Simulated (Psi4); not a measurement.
# OMP2/cc-pVTZ (density fitting for correlation) run of CHBrO (formyl bromide)

What is the energy change on altering one bond length of CHBrO (formyl bromide) at OMP2/cc-pVTZ (density fitting for correlation)? 

Program for the calculation: Psi4 1.11.

**1. The structure to begin with**

The species is CHBrO (4 atoms), meant as a singlet with charge 0. As SMILES, `O=CBr`. The coordinates come from a GFN2-xTB relaxation.

Bond lengths: O1–C2 1.175 Å, C2–Br3 1.930 Å, C2–H4 1.094 Å. Angles: O1–C2–Br3 122.5°, O1–C2–H4 127.6°, Br3–C2–H4 109.9°.

**2. The energy at OMP2/cc-pVTZ (density fitting for correlation)**

File chbro.xyz:

```xyz
4
CHBrO
O     -0.488950     1.221350     0.123860
C     -0.180150     0.109210    -0.097060
Br     1.335300    -0.733850     0.749950
H     -0.666200    -0.596700    -0.776740
```

File chbro_ase.py:

```python
import numpy as np
from ase.calculators.psi4 import Psi4
from ase.io import read

a = read('chbro.xyz')
calc = Psi4(atoms=a, method='omp2', basis='cc-pVTZ', memory='1600MB', num_threads=1, charge=0, multiplicity=1, label='psi4-calc')
calc.psi4.set_options({'puream': True, 'e_convergence': 1e-09, 'd_convergence': 1e-08, 'scf_type': 'pk', 'num_frozen_docc': 11})
a.calc = calc

print(f'energy: {a.get_potential_energy():.6f} eV')
```

Launch:

```bash
python chbro_ase.py
```

psi4-calc.dat (excerpt; [...] marks lines left out):

```text
[...]
  Running in c1 symmetry.
[...]
  Nuclear repulsion =  145.472845643742403
[...]
  Multiplicity = 1
[...]
  Nalpha       = 25
  Nbeta        = 25
[...]
    Number of basis functions: 117
[...]
   @RHF iter   1: -2685.57533778330071   -2.04128e+00   8.60290e-03 ADIIS/DIIS
[...]
   @RHF iter  12: -2685.80534707741481   -4.54747e-11   9.38521e-09 DIIS
[...]
    Orbital Energies [Eh]
    ---------------------
    Doubly Occupied:
       1A   -490.039669     2A    -65.180212     3A    -58.535280
       4A    -58.534123     5A    -58.533968     6A    -20.613225
       7A    -11.412531     8A     -9.854072     9A     -7.465138
      10A     -7.459369    11A     -7.458704    12A     -3.208620
      13A     -3.205752    14A     -3.204856    15A     -3.197609
      16A     -3.197586    17A     -1.465106    18A     -1.059657
      19A     -0.851102    20A     -0.714500    21A     -0.655541
      22A     -0.599998    23A     -0.450488    24A     -0.436954
      25A     -0.436681
[...]
  @RHF Final Energy: -2685.80534707741481
   => Energetics <=
    Nuclear Repulsion Energy =            145.4728456437424029
    One-Electron Energy =               -4027.0148993398975108
    Two-Electron Energy =                1195.7367066187405271
    Total Energy =                      -2685.8053470774148082
[...]
 Multipole Moments:
 ------------------------------------------------------------------------------------
     Multipole            Electronic (a.u.)      Nuclear  (a.u.)        Total (a.u.)
 ------------------------------------------------------------------------------------
 L = 1.  Multiply by 2.5417464519 to convert [e a0] to [Debye]
 Dipole X            :          5.0871681           -5.3097058           -0.2225377
 Dipole Y            :         -3.6858040            3.0179519           -0.6678521
 Dipole Z            :          2.4847750           -2.9403098           -0.4555348
 Magnitude           :                                                    0.8384875
[...]
	Warning: cc_lambda option is changed to TRUE
	For this residual convergence, default PCG convergence is:     1.00e-07
[...]
	DF-MP2 Total Energy (a.u.)         : -2686.41970764830512
[...]
	DF-MP2 Total Energy (a.u.)         : -2686.43199923482098
[...]
	DF-OMP2 Total Energy (a.u.)        : -2686.43199923483735
[...]
```

On the terminal:

```text
energy: -73101.538159 eV
```

Wall time 67 s (1 thread of Intel Xeon 6975P-C (Granite Rapids), shared host); peak memory 1.4 GiB.

**3. The distorted shape at the same level**

File job.json:

```json
{
 "schema_name": "qcschema_input",
 "schema_version": 1,
 "molecule": {
  "schema_name": "qcschema_molecule",
  "schema_version": 2,
  "symbols": ["O", "C", "Br", "H"],
  "geometry": [-0.18921261, 3.37515101, 1.26154337, 0.39433482, 1.273511, 0.84406507, 3.25812028, -0.3196415, 2.444682, -1.25893554, -1.12759958, -1.46782587],
  "molecular_charge": 0,
  "molecular_multiplicity": 1,
  "fix_symmetry": "c1",
  "fix_com": true,
  "fix_orientation": true
 },
 "driver": "energy",
 "model": {
  "method": "omp2",
  "basis": "cc-pVTZ"
 },
 "keywords": {
  "reference": "rhf",
  "puream": true,
  "e_convergence": 1e-09,
  "d_convergence": 1e-08,
  "scf_type": "pk",
  "num_frozen_docc": 11
 }
}
```

Launch:

```bash
psi4 --qcschema job.json -n 1 --memory 1600MB
```

stdout (excerpt; [...] marks lines left out):

```text
[...]
  Running in c1 symmetry.
[...]
  Nuclear repulsion =  142.050465644655958
[...]
  Multiplicity = 1
[...]
  Nalpha       = 25
  Nbeta        = 25
[...]
    Number of basis functions: 117
[...]
   @RHF iter   1: -2685.41219719260880   -2.17236e+00   8.73077e-03 ADIIS/DIIS
[...]
   @RHF iter  13: -2685.66559969365881   -1.04592e-11   6.06104e-09 DIIS
[...]
    Orbital Energies [Eh]
    ---------------------
    Doubly Occupied:
       1A   -490.063871     2A    -65.203881     3A    -58.559200
       4A    -58.557600     5A    -58.557446     6A    -20.639877
       7A    -11.455810     8A     -9.877357     9A     -7.489291
      10A     -7.481796    11A     -7.481131    12A     -3.233246
      13A     -3.229589    14A     -3.228725    15A     -3.219252
      16A     -3.219236    17A     -1.482995    18A     -1.069091
      19A     -0.793434    20A     -0.665020    21A     -0.640383
      22A     -0.617341    23A     -0.454018    24A     -0.452387
      25A     -0.383724
[...]
  @RHF Final Energy: -2685.66559969365881
   => Energetics <=
    Nuclear Repulsion Energy =            142.0504656446559579
    One-Electron Energy =               -4019.3207221557381672
    Two-Electron Energy =                1191.6046568174233471
    Total Energy =                      -2685.6655996936588053
[...]
 Multipole Moments:
 ------------------------------------------------------------------------------------
     Multipole            Electronic (a.u.)      Nuclear  (a.u.)        Total (a.u.)
 ------------------------------------------------------------------------------------
 L = 1.  Multiply by 2.5417464519 to convert [e a0] to [Debye]
 Dipole X            :       -113.4656173          113.6275823            0.1619650
 Dipole Y            :        -22.8503517           22.3272220           -0.5231297
 Dipole Z            :        -99.3434398           99.2527815           -0.0906583
 Magnitude           :                                                    0.5550822
[...]
	Warning: cc_lambda option is changed to TRUE
	For this residual convergence, default PCG convergence is:     1.00e-07
[...]
	DF-MP2 Total Energy (a.u.)         : -2686.30310675875762
[...]
	DF-MP2 Total Energy (a.u.)         : -2686.31722079242081
[...]
	DF-OMP2 Total Energy (a.u.)        : -2686.31722079224437
[...]
```

The result, in JSON:

```text
{
 "driver": "energy",
 "model": {
  "method": "omp2",
  "basis": "cc-pVTZ"
 },
 "success": true,
 "return_result": -2686.3172207922444,
 "properties": {
  "calcinfo_nbasis": 117,
  "calcinfo_nmo": 117,
  "calcinfo_nalpha": 25,
  "calcinfo_nbeta": 25,
  "calcinfo_natom": 4,
  "nuclear_repulsion_energy": 142.05046564465596,
  "return_energy": -2686.3172207922444,
  "scf_one_electron_energy": -4019.320722155738,
  "scf_two_electron_energy": 1191.6046568174233,
  "scf_dipole_moment": [0.16196500144749848, -0.5231297008184086, -0.09065829968396599],
  "scf_total_energy": -2685.665599693659,
  "scf_iterations": 13,
  "mp2_singles_energy": 0.0,
  "mp2_doubles_energy": -0.6375070650988277,
  "mp2_correlation_energy": -0.6375070650988164,
  "mp2_total_energy": -2686.3031067587576
 }
}
```

Wall time 60 s (1 thread of Intel Xeon 6975P-C (Granite Rapids), shared host); peak memory 1.4 GiB.

**4. Results**

Level: OMP2/cc-pVTZ (density fitting for correlation), 11 core orbitals frozen.

| quantity | value |
| --- | --- |
| first shape: total energy | -2686.43200 Eh |
| first shape: HOMO energy (Hartree–Fock orbitals) | -11.88 eV |
| first shape: LUMO energy (Hartree–Fock orbitals) | 2.80 eV |
| first shape: HOMO–LUMO gap (Hartree–Fock orbitals) | 14.68 eV |
| first shape: correlation energy (11 core orbitals frozen) | -626.7 mEh |
| distorted shape: total energy | -2686.31722 Eh |
| distorted shape: HOMO energy (Hartree–Fock orbitals) | -10.44 eV |
| distorted shape: LUMO energy (Hartree–Fock orbitals) | -0.18 eV |
| distorted shape: HOMO–LUMO gap (Hartree–Fock orbitals) | 10.26 eV |
| distorted shape: correlation energy (11 core orbitals frozen) | -651.6 mEh |
| energy change with the C2–H4 bond stretched from 1.094 to 1.969 Å | 3.123 eV |

In words: One bond (distorted shape) is far stretched, which a spin-restricted single reference describes badly; perturbation theory on it can break down and give far too much correlation. With the C2–H4 bond stretched from 1.094 to 1.969 Å the energy rises by 3.12 eV (72 kcal/mol). The first shape isn't relaxed at this level, so the change isn't measured from a minimum. A restricted reference can't describe the breaking bond well at this length.
